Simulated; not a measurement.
# ZrSi4Pd: from a guess to a relaxed structure

Aim: relax a trial structure of ZrSi4Pd and see where it ends.

Computed with an electronic-structure code (DFT PBE, scalar-relativistic, plane waves, PAW, unless a step's input says otherwise).

## Step 1: The structure to begin with

Symmetry: F-43m, No. 216, cubic system. The conventional cell has a = 6.982 Å, b = 6.982 Å, c = 6.982 Å, α = 90.00°, β = 90.00°, γ = 90.00°. Zr (site symmetry -43m) is surrounded by 12 Si at 2.90 Å and 4 Pd at 3.02 Å. Si (site symmetry 3m) has 6 Si at 2.45 to 2.49 Å and 3 Pd at 2.89 Å and 3 Zr at 2.90 Å as nearest neighbours. Pd (site symmetry -43m) has 12 Si at 2.89 Å and 4 Zr at 3.02 Å as nearest neighbours.

Coordinates:

```xyz
6
Lattice="0.0000 3.4912 3.4912 3.4912 0.0000 3.4912 3.4912 3.4912 0.0000" Properties=species:S:1:pos:R:3 pbc="T T T"
Zr    1.7456    1.7456    1.7456
Si    2.6123    2.6123    4.3701
Si    2.6123    4.3701    2.6123
Si    4.3701    2.6123    2.6123
Si    4.3701    4.3701    4.3701
Pd    0.0000    0.0000    0.0000
```

A structure generator made this guess: species swapped into a database cell of YbCdCu4 (F-43m, No. 216), with Zr on the Yb sites, Pd on the Cd sites and Si on the Cu sites. Lengths come from tabulated atomic sizes and are only a guess.

## Step 2: Probe: one point on a coarse mesh

input.yaml

```yaml
crystal:
  lattice:
    - [0.0, 3.49120358, 3.49120358]
    - [3.49120358, 0.0, 3.49120358]
    - [3.49120358, 3.49120358, 0.0]
  atoms:
    - { symbol: Zr, position: [0.25, 0.25, 0.25] }
    - { symbol: Si, position: [0.62587, 0.62587, 0.12239] }
    - { symbol: Si, position: [0.62587, 0.12239, 0.62587] }
    - { symbol: Si, position: [0.12239, 0.62587, 0.62587] }
    - { symbol: Si, position: [0.62587, 0.62587, 0.62587] }
    - { symbol: Pd, position: [0.0, 0.0, 0.0] }
basis:
  ecutwfc: 420
kpoints:
  mp_grid: { grid: [4, 4, 4] }
hamiltonian:
  xc: pbe
scf:
  occupations: { method: gaussian, width: 0.1 }
  lower_state_search: "off"
output:
  forces: true
  stress: true
  eigenvalues: true
```

Command:

```console
dft run input.yaml --threads 1 --pin off --max-ram 2560MiB --backend cpu --events-out ev --progress --plain --runs-dir out
```

Log (excerpt; [...] marks lines left out):

```text
Warning: RAYON_NUM_THREADS=1 ignored (pool sized by the plan → 1); use --threads N
[...]
Pseudopotentials: kind: paw
Pseudopotential: Zr, paw, valence charge 12, recommended cutoff 420 eV (normal), Zr.paw
Pseudopotential: Si, paw, valence charge 4, recommended cutoff 420 eV (normal), Si.paw
Pseudopotential: Pd, paw, valence charge 18, recommended cutoff 420 eV (normal), Pd.paw
Functional definition: PBE
[...]
Crystal: 6 atoms, lattice volume = 85.105 Å³
Basis set: ecut = 420 eV, 1687 PW (Γ), exchange–correlation on 72×72×72 points (8 copies of the dense FFT grid, shifted against one another)
Bands: 29, of which v1, the nominal top of the filled ones, is band 23 counted from 1 (22 counted from 0)
Symmetry: 24 space group operations
Space group: F-43m (ITA 216), of the structure as read, at distance tolerance 4.4e-5 Å
k-points: 8 of 64 (time reversal used)
[...]
SCF iter   1: F=—  HF=-13700.694290 eV  |F-HF|=—  |Δ(HF+E_count)|=         —  Δρ=6.23e-3  dr2=4.98e-2  ethr=1.77e-3  ⟨swp⟩=5.9  Hψ=1019  notcnv=0
[...]
SCF iter   6: F=-13700.686774 eV  HF=-13700.686774 eV  |F-HF|=8.97e-9  |Δ(HF+E_count)|=   4.19e-8  Δρ=5.13e-6  dr2=2.08e-8  ethr=2.17e-10  ⟨swp⟩=8.5  Hψ=1061  notcnv=0
[...]
SCF converged after 6 iterations
Free energy (F): -13700.686774 eV
[...]
E sigma→0 (E₀):  -13700.682285 eV
Entropy (-TS):   -0.008979 eV (-1.497 meV/atom)
Fermi energy:    15.060163 eV
[...]
--- Forces (eV/Å), atoms counted from 1 ---
  atom   1  Zr     0.00000000     0.00000000     0.00000000
  atom   2  Si    -0.08047103    -0.08047103     0.08047103
  atom   3  Si    -0.08047103     0.08047103    -0.08047103
  atom   4  Si     0.08047103    -0.08047103    -0.08047103
  atom   5  Si     0.08047103     0.08047103     0.08047103
  atom   6  Pd     0.00000000    -0.00000000    -0.00000000
[...]
--- Stress (GPa, compression-positive) ---
        8.428417       0.000000       0.000000
       -0.000000       8.428417       0.000000
        0.000000       0.000000       8.428417
  P = ⅓ Tr σ = 8.4284 GPa (84.284 kbar)
--- Band table (eV; the first three rows and the last of 8) ---
[...]
```

Wall time 1.2 s (1 thread of Intel Xeon 6975P-C (Granite Rapids), shared host); peak memory 0.39 GiB.

Read-out: pressure 8.4 GPa, largest force 0.14 eV/Å, gap on this mesh none (metal). A guess like this is first relaxed loosely on the coarse mesh.

## Step 3: A loose first relaxation

Edit input.yaml of step 2 so:

```diff
@@ -25 +25,6 @@
   eigenvalues: true
+relax:
+  adjacent_minimum: "off"
+  f_tol: 0.04
+  max_steps: 70
+  cell: { stress_tol: 0.4 }
```

Command:

```console
dft run input.yaml --threads 1 --pin off --max-ram 2560MiB --backend cpu --events-out ev --progress --plain --runs-dir out
```

Log:

```text
Warning: RAYON_NUM_THREADS=1 ignored (pool sized by the plan → 1); use --threads N
Engine: dft, x86_64-unknown-linux-gnu
[... 5 set-up lines as earlier in the session ...]
  parameter kappa = 0.804
  parameter beta = 0.06672455060314922
  exchange = pbe_x(kappa = kappa, mu = beta*pi^2/3)
  correlation = pbe_c(beta = beta)
Crystal: 6 atoms, lattice volume = 85.105 Å³
Basis set: ecut = 420 eV, 1687 PW (Γ), exchange–correlation on 72×72×72 points (8 copies of the dense FFT grid, shifted against one another)
Bands: 29, of which v1, the nominal top of the filled ones, is band 23 counted from 1 (22 counted from 0)
[... 2 set-up lines as earlier in the session ...]
k-points: 8 of 64 (time reversal used)
Non-local potential: Zr, projectors of the file, l = 0: 3, l = 1: 2, l = 2: 2, l = 3: 2
Non-local potential: Si, projectors of the file, l = 0: 2, l = 1: 2, l = 2: 2
Non-local potential: Pd, projectors of the file, l = 0: 2, l = 1: 2, l = 2: 2, l = 3: 1
PAW form: soft (Blöchl's): semilocal exchange-correlation on the pseudo side does not see the compensation charge
PAW one-centre angular grid: Zr, 590 points (default); XC on 64 Gauss nodes
PAW one-centre angular grid: Si, 110 points (default); XC on 64 Gauss nodes
PAW one-centre angular grid: Pd, 590 points (default); XC on 64 Gauss nodes
Initial density: superposition of atomic densities (neutral atoms: chi_scale 0, normalization atom), corrected by the library's trained network
Initial wavefunctions: pseudopotential atomic-orbital guess
Functional: x = pbe(κ = 0.804, μ = 0.2195149727645171), c = pbe(β = 0.06672455060314922)
SCF iter   1: F=—  HF=-13700.694291 eV  |F-HF|=—  |Δ(HF+E_count)|=         —  Δρ=6.23e-3  dr2=4.98e-2  ethr=1.77e-3  ⟨swp⟩=5.9  Hψ=1019  notcnv=0
preconditioner: auto → Kerker (q_TF=auto, 2.462 Å⁻¹)  [metal: Δε(μ)=0.053 eV  Ē_g=6.942 eV  σ=0.100 eV  W_gap=0.29  n_scr=14 (ndim 8)  ℏωp=22.0 eV  f_vac=0.000  D(μ)=1.94/eV (n_scr^D=14)]
SCF iter   2: F=—  HF=-13700.688078 eV  |F-HF|=—  |Δ(HF+E_count)|=   6.21e-3  Δρ=3.21e-3  dr2=8.00e-3  ethr=1.08e-4  ⟨swp⟩=1.4  Hψ=313  notcnv=0
SCF iter   3: F=—  HF=-13700.687070 eV  |F-HF|=—  |Δ(HF+E_count)|=   1.01e-3  Δρ=1.48e-3  dr2=1.78e-3  ethr=1.74e-5  ⟨swp⟩=2.2  Hψ=290  notcnv=0  defer=2
SCF iter   4: F=—  HF=-13700.686788 eV  |F-HF|=—  |Δ(HF+E_count)|=   2.83e-4  Δρ=2.16e-4  dr2=4.05e-5  ethr=3.86e-6  ⟨swp⟩=2.1  Hψ=324  notcnv=0  defer=2
SCF iter   5: F=—  HF=-13700.686774 eV  |F-HF|=—  |Δ(HF+E_count)|=   1.32e-5  Δρ=3.43e-5  dr2=8.44e-7  ethr=8.81e-8  ⟨swp⟩=2.5  Hψ=366  notcnv=0  defer=2
SCF iter   6: F=-13700.686774 eV  HF=-13700.686774 eV  |F-HF|=9.11e-9  |Δ(HF+E_count)|=   4.29e-8  Δρ=5.14e-6  dr2=2.09e-8  ethr=2.17e-10  ⟨swp⟩=8.5  Hψ=1061  notcnv=0
SCF 1 converged in 6 iterations: F = -13700.686774 eV  dr2 = 2.09e-8
relax step   1: F+E_penalty+E_count = -13700.68677434 eV  Δ(F+E_penalty+E_count) = +0.000e0 eV  max|allowed force component| = 8.047e-2 eV/Å  Δτ_max = 0.0000 Å  P = +8.428 GPa  Ω = 85.105 Å³  (6 SCF iters, dr2 threshold 1.00e-7 eV, accepted)
Crystal: 6 atoms, lattice volume = 90.029 Å³
Basis set: ecut = 420 eV, 1807 PW (Γ), exchange–correlation on 72×72×72 points (8 copies of the dense FFT grid, shifted against one another)
Initial density: handed on by an earlier stage of this run
Initial wavefunctions: those handed on with the density
iter 1 solved again at ethr=9.41e-4 eV; its pass at ethr=3.10e-3 eV (dr2=4.33e-1 eV) is discarded
SCF iter   1: F=—  HF=-13700.885267 eV  |F-HF|=—  |Δ(HF+E_count)|=         —  Δρ=1.44e-2  dr2=4.36e-1  ethr=9.41e-4  ⟨swp⟩=1.0  Hψ=1198  notcnv=0
preconditioner: auto → none  [insulator: Δε(μ)=0.351 eV  Ē_g=6.743 eV  σ=0.100 eV  W_gap=0.54  n_scr=14 (ndim 8)  ℏωp=21.4 eV  f_vac=0.000  D(μ)=2.04/eV (n_scr^D=14)  ε∞_Penn≈11.1]
SCF iter   2: F=—  HF=-13700.812617 eV  |F-HF|=—  |Δ(HF+E_count)|=   7.27e-2  Δρ=2.97e-3  dr2=1.19e-2  ethr=9.41e-4  ⟨swp⟩=2.0  Hψ=323  notcnv=0
SCF iter   3: F=—  HF=-13700.808951 eV  |F-HF|=—  |Δ(HF+E_count)|=   3.67e-3  Δρ=8.62e-4  dr2=1.26e-3  ethr=2.58e-5  ⟨swp⟩=2.5  Hψ=444  notcnv=0
SCF iter   4: F=—  HF=-13700.808704 eV  |F-HF|=—  |Δ(HF+E_count)|=   2.47e-4  Δρ=2.16e-4  dr2=3.38e-5  ethr=2.74e-6  ⟨swp⟩=2.1  Hψ=299  notcnv=0
SCF iter   5: F=—  HF=-13700.808697 eV  |F-HF|=—  |Δ(HF+E_count)|=   7.13e-6  Δρ=7.65e-5  dr2=3.69e-6  ethr=7.35e-8  ⟨swp⟩=2.0  Hψ=335  notcnv=0
SCF iter   6: F=-13700.808697 eV  HF=-13700.808697 eV  |F-HF|=1.69e-10  |Δ(HF+E_count)|=   1.11e-7  Δρ=1.43e-5  dr2=1.04e-7  ethr=1.30e-9  ⟨swp⟩=8.0  Hψ=1016  notcnv=0
SCF 2 converged in 6 iterations: F = -13700.808697 eV  dr2 = 1.04e-7
relax step   2: F+E_penalty+E_count = -13700.80869693 eV  Δ(F+E_penalty+E_count) = -1.219e-1 eV  max|allowed force component| = 3.168e-2 eV/Å  Δτ_max = 0.0045 Å  P = -0.085 GPa  Ω = 90.029 Å³  energy of the carried Pulay correction = -1.307e-3 eV  (6 SCF iters, dr2 threshold 6.00e-7 eV, accepted)
Initial wavefunctions: pseudopotential atomic-orbital guess (no wavefunctions were taken with the density)
iter 1 solved again at ethr=9.72e-7 eV; its pass at ethr=3.10e-3 eV (dr2=4.47e-4 eV) is discarded
SCF iter   1: F=—  HF=-13700.810120 eV  |F-HF|=—  |Δ(HF+E_count)|=         —  Δρ=1.81e-4  dr2=1.22e-6  ethr=9.72e-7  ⟨swp⟩=3.0  Hψ=1553  notcnv=0
eigensolver tolerance schedule: the retry pair's looser diagonalisation over-reported the residual by 365.21 of it (diagonalisation noise at 0.13 of the residual, at the tolerance the schedule requests for it); recorded, not acted on — ethr = c·dr2/N_el stays at c = 1.0e-1
preconditioner: auto → Kerker (q_TF=auto, 2.439 Å⁻¹)  [metal: Δε(μ)=0.048 eV  Ē_g=6.614 eV  σ=0.100 eV  W_gap=0.26  n_scr=14 (ndim 8)  ℏωp=21.4 eV  f_vac=0.000  D(μ)=1.96/eV (n_scr^D=14)]
SCF iter   2: F=—  HF=-13700.810157 eV  |F-HF|=—  |Δ(HF+E_count)|=   3.72e-5  Δρ=9.21e-5  dr2=3.45e-7  ethr=2.65e-9  ⟨swp⟩=2.2  Hψ=382  notcnv=0
SCF iter   3: F=—  HF=-13700.810173 eV  |F-HF|=—  |Δ(HF+E_count)|=   1.56e-5  Δρ=5.42e-6  dr2=6.03e-9  ethr=7.50e-10  ⟨swp⟩=3.0  Hψ=454  notcnv=0
iter 4 did not close the SCF: its close was put off for the readings that it lacked (scf_convergence_deferred on its scf_iter line)
SCF iter   4: F=-13700.810173 eV  HF=-13700.810173 eV  |F-HF|=3.02e-10  |Δ(HF+E_count)|=   3.29e-8  Δρ=1.01e-6  dr2=4.25e-10  ethr=1.31e-11  ⟨swp⟩=2.0  Hψ=397  notcnv=0
iter 5 did not close the SCF: its close was put off for the readings that it lacked (scf_convergence_deferred on its scf_iter line)
SCF iter   5: F=-13700.810173 eV  HF=-13700.810173 eV  |F-HF|=0.00e0  |Δ(HF+E_count)|=  3.57e-10  Δρ=1.07e-7  dr2=7.89e-12  ethr=1.00e-12  ⟨swp⟩=2.5  Hψ=379  notcnv=0
SCF iter   6: F=-13700.810173 eV  HF=-13700.810173 eV  |F-HF|=1.82e-12  |Δ(HF+E_count)|=    0.00e0  Δρ=1.45e-8  dr2=2.83e-13  ethr=1.00e-12  ⟨swp⟩=1.5  Hψ=500  notcnv=0
SCF 3 converged in 6 iterations: F = -13700.810173 eV  dr2 = 2.83e-13
relax step   3: F+E_penalty+E_count = -13700.81017279 eV  Δ(F+E_penalty+E_count) = -1.476e-3 eV  max|allowed force component| = 3.185e-2 eV/Å  Δτ_max = 0.0000 Å  P = -0.077 GPa  Ω = 90.029 Å³  stress off target by 7.70e-2 GPa  SCF on the basis re-selected at this cell (its energy is not comparable with the rows above)  (6 SCF iters)
basis re-selected at this cell: Δ(F+E_penalty+E_count) = -1.476e-3 eV, ΔP = +0.008 GPa vs the last step (what re-selecting the basis moved, of the pressure what is left beyond the Pulay correction that the steps carried, after the strain that the cell walked since its last selection, with what the two solves' SCF thresholds leave and, on support functions, any second-order correction that the steps lacked; it is no measure of the basis error at this ecutwfc). This SCF's stress stands 7.70e-2 GPa from its target on what of the cell is left free (relax.cell.stress_tol is 4.00e-1 GPa) and its largest allowed force component is 3.19e-2 eV/Å (relax.f_tol is 4.00e-2 eV/Å): within both
SCF converged after 6 iterations
Free energy (F): -13700.810173 eV
Harris-Foulkes:  -13700.810173 eV  (|F-HF|=1.82e-12)
Internal energy: -13700.800352 eV  (E = F + TS)
E sigma→0 (E₀):  -13700.805262 eV
Entropy (-TS):   -0.009821 eV (-1.637 meV/atom)
Fermi energy:    14.134786 eV
--- Per-component energies (eV) ---
  E_band       = -219.887772
  E_kinetic    = 1020.773079
  E_local      = -3510.186384  (includes V_loc(G=0)·N_el)
  E_nonlocal   = 397.829410
  E_hartree    = 1445.021397
  E_xc         = -557.318573
  E_vxc        = -598.049128  (∫ρ·V_xc dr)
  E_paw        = -8755.271974  (= ΣΔE_a)
  E_vpaw       = -420.297747  (= ΣTr[D̂ρ^β])
  E_aug_tail   = 0.000229  (compensation charges beyond the density's cutoff)
  E_ewald      = -3741.647534
  E_smearing   = -0.009821  (= −TS)
  E_closure    = 0.000000  (closes the sum)
  Σ components = -13700.810173   (vs F -13700.810173, Δ=0.00e0)
--- Forces (eV/Å), atoms counted from 1 ---
  atom   1  Zr     0.00000000     0.00000000     0.00000000
  atom   2  Si    -0.03185075    -0.03185075     0.03185075
  atom   3  Si    -0.03185075     0.03185075    -0.03185075
  atom   4  Si     0.03185075    -0.03185075    -0.03185075
  atom   5  Si     0.03185075     0.03185075     0.03185075
  atom   6  Pd     0.00000000    -0.00000000    -0.00000000
  max |Σ_I F_I| component: 1.30e-16 eV/Å
--- Stress (GPa, compression-positive) ---
       -0.077046      -0.000000       0.000000
       -0.000000      -0.077046       0.000000
        0.000000       0.000000      -0.077046
  P = ⅓ Tr σ = -0.0770 GPa (-0.770 kbar)
--- Band table (eV; the first three rows and the last of 8) ---
  k-point 0: bands = ["-70.2329", "-35.9972", "-35.9972", "-35.9972", "-34.9096", "-12.9971", "-12.9971", "-12.9971", "0.4652", "6.6865", "8.1465", "8.1465", "8.1465", "8.8144", "8.8144", "8.8144", "9.2331", "9.2331", "12.4530", "12.4530", "12.4530", "12.7468", "13.3126", "13.3126", "16.1947", "16.1947", "16.1947", "18.0282", "18.0282"]
  k-point 1: bands = ["-70.2329", "-35.9978", "-35.9972", "-35.9972", "-34.9089", "-13.0054", "-12.9979", "-12.9979", "0.9417", "4.9589", "7.3852", "7.3852", "7.7635", "9.2037", "9.2037", "10.2720", "10.2720", "10.5210", "12.2441", "12.2441", "12.2936", "13.4655", "13.4655", "14.1662", "15.2127", "15.4086", "15.4086", "17.8851", "17.8851"]
  k-point 2: bands = ["-70.2329", "-35.9983", "-35.9972", "-35.9972", "-34.9082", "-13.0135", "-12.9988", "-12.9988", "1.7730", "3.4651", "7.0079", "7.0079", "7.5807", "9.5734", "9.5734", "10.8353", "10.8917", "10.8917", "12.3050", "12.3050", "13.4209", "13.4209", "13.5815", "14.1182", "15.3507", "15.3507", "16.3538", "16.4901", "16.4901"]
  k-point 7: bands = ["-70.2329", "-35.9986", "-35.9973", "-35.9973", "-34.9077", "-13.0085", "-13.0064", "-13.0022", "2.5946", "2.8265", "6.1403", "6.1990", "9.5401", "9.6499", "9.8705", "10.1459", "10.9048", "11.2112", "11.2287", "12.3356", "12.4883", "13.1174", "14.8129", "15.1712", "15.3679", "15.3868", "16.2626", "16.5229", "16.8316"]
--- Relaxed structure (2 steps of the walk, 2 accepted, 1 SCFs on fresh bases) ---
  F+E_penalty+E_count = -13700.81017279 eV   max|allowed force component| = 3.185e-2 eV/Å   (the final SCF, on the basis selected at the relaxed cell)
  cell:  # Å, volume = 90.0286 Å³
    - [2.038148813158236e-34, 3.557269886898946, 3.557269886898946]
    - [3.557269886898946, -2.1416485575764277e-34, 3.557269886898946]
    - [3.557269886898946, 3.557269886898946, 1.1703432638057058e-34]
  atoms:
    - { symbol: Zr, position: [0.25, 0.25, 0.25] }
    - { symbol: Si, position: [0.6262397510963948, 0.6262397510963948, 0.12128074671081535] }
    - { symbol: Si, position: [0.6262397510963948, 0.12128074671081535, 0.6262397510963948] }
    - { symbol: Si, position: [0.12128074671081535, 0.6262397510963948, 0.6262397510963948] }
    - { symbol: Si, position: [0.6262397510963948, 0.6262397510963948, 0.6262397510963948] }
    - { symbol: Pd, position: [-3.2951457642250363e-34, 3.2951457642250363e-34, 2.070350329795662e-20] }
```

Wall time 4.1 s (1 thread of Intel Xeon 6975P-C (Granite Rapids), shared host); peak memory 0.41 GiB.

The steps of the relaxation:

| step | E - E(step 1) (eV/cell) | largest force component (eV/Å) | pressure (GPa) | volume (Å³) |
| --- | --- | --- | --- | --- |
| 1 | 0.0000 | 0.0805 | 8.43 | 85.11 |
| 2 | -0.1219 | 0.0317 | -0.08 | 90.03 |
| 3 | -0.1234 | 0.0319 | -0.08 | 90.03 |

Step 1 is the start. Step 3 repeats the geometry before it on a plane-wave basis chosen anew for that cell, so its energy need not be comparable with the rows above.

Lengths and angles in the start's conventional setting:

|  | before | after | change |
| --- | --- | --- | --- |
| a (Å) | 6.982 | 7.115 | +1.9 % |
| b (Å) | 6.982 | 7.115 | +1.9 % |
| c (Å) | 6.982 | 7.115 | +1.9 % |
| volume (Å³/atom) | 14.18 | 15.00 | +5.8 % |
| shortest distance (Å) | 2.451 | 2.490 | +1.6 % |
| space group (0.01 Å) | F-43m | F-43m | same |

The run keeps the 24 symmetry operations of the start, so it could not have lowered the symmetry.

## Step 4: Spin check on a coarse mesh

input.yaml

```yaml
crystal:
  lattice:
    - [0.0, 3.5572698869, 3.5572698869]
    - [3.5572698869, 0.0, 3.5572698869]
    - [3.5572698869, 3.5572698869, 0.0]
  atoms:
    - { symbol: Zr, position: [0.75, 0.75, 0.75], spin: 1.0 }
    - { symbol: Si, position: [0.3737602489, 0.3737602489, 0.3737602489] }
    - { symbol: Si, position: [0.8787192533, 0.3737602489, 0.3737602489] }
    - { symbol: Si, position: [0.3737602489, 0.3737602489, 0.8787192533] }
    - { symbol: Si, position: [0.3737602489, 0.8787192533, 0.3737602489] }
    - { symbol: Pd, position: [0.0, 0.0, 0.0], spin: 1.0 }
basis:
  ecutwfc: 420
kpoints:
  mp_grid: { grid: [4, 4, 4] }
hamiltonian:
  xc: pbe
scf:
  occupations: { method: gaussian, width: 0.1 }
  lower_state_search: "off"
output:
  forces: true
  stress: true
  eigenvalues: true
  populations: true
magnetization:
  spin_polarized: true
```

Command:

```console
dft run input.yaml --threads 1 --pin off --max-ram 2560MiB --backend cpu --events-out ev --progress --plain --runs-dir out
```

Log (excerpt; [...] marks lines left out):

```text
[...]
SCF converged after 18 iterations
Magnetization: 0.0000 μB (23.0000 up, 23.0000 down)
Absolute magnetization: 0.0000 μB (∫|ρ↑−ρ↓|, with the PAW one-centre terms)
Spin contamination: 0.0000 ħ² per cell (⟨S²⟩ above its minimum at these occupations)
Per-site moments (μB) at R_I (Å): [(5.434461075549736e-7, 1.217794921014655), (3.500704086620466e-7, 1.0272991579616473), (3.5007040875541665e-7, 1.0272991579616473), (3.5007040883832096e-7, 1.0272991579616473), (3.500704086797734e-7, 1.0272991579616473), (-5.253488581469994e-7, [...]
Free energy (F): -13700.810173 eV
[...]
E sigma→0 (E₀):  -13700.805262 eV
Entropy (-TS):   -0.009821 eV (-1.637 meV/atom)
Fermi energy:    14.134785 eV
[...]
--- Forces (eV/Å), atoms counted from 1 ---
  atom   1  Zr    -0.00000000    -0.00000000     0.00000000
  atom   2  Si    -0.03185070    -0.03185070    -0.03185070
  atom   3  Si    -0.03185070     0.03185070     0.03185070
  atom   4  Si     0.03185070     0.03185070    -0.03185070
  atom   5  Si     0.03185070    -0.03185070     0.03185070
  atom   6  Pd    -0.00000000     0.00000000     0.00000000
[...]
--- Stress (GPa, compression-positive) ---
       -0.077043       0.000000      -0.000000
        0.000000      -0.077043       0.000000
        0.000000       0.000000      -0.077043
  P = ⅓ Tr σ = -0.0770 GPa (-0.770 kbar)
--- Band table (eV; the first three rows and the last of 16) ---
[...]
--- Löwdin populations: 6 sites ---
  site symbol       q [e]    m [muB]
     0     Zr     11.8953     0.0000
     1     Si      4.0101     0.0000
     2     Si      4.0101     0.0000
     3     Si      4.0101     0.0000
     4     Si      4.0101     0.0000
     5     Pd     17.3327    -0.0000
  spilling = 0.015907 (of n_electrons = 46.000000)
```

Wall time 5.3 s (1 thread of Intel Xeon 6975P-C (Granite Rapids), shared host); peak memory 0.42 GiB.

Per atom:

```
atom  Löwdin electrons
 Zr1             11.90
 Si2              4.01
 Si3              4.01
 Si4              4.01
 Si5              4.01
 Pd6             17.33
```

The Löwdin counts miss 0.73 of the 46 electrons, which the atomic orbitals do not span, so they are no charges.

The same cell is solved with trial moments on Pd and Zr. The largest site moment that stays is 0.00 μB and the cell's total 0.00 μB. The workflow keeps spin only above 0.25 μB on a site, so the next run goes without spin.

(Part 1 of 2 ends here.)
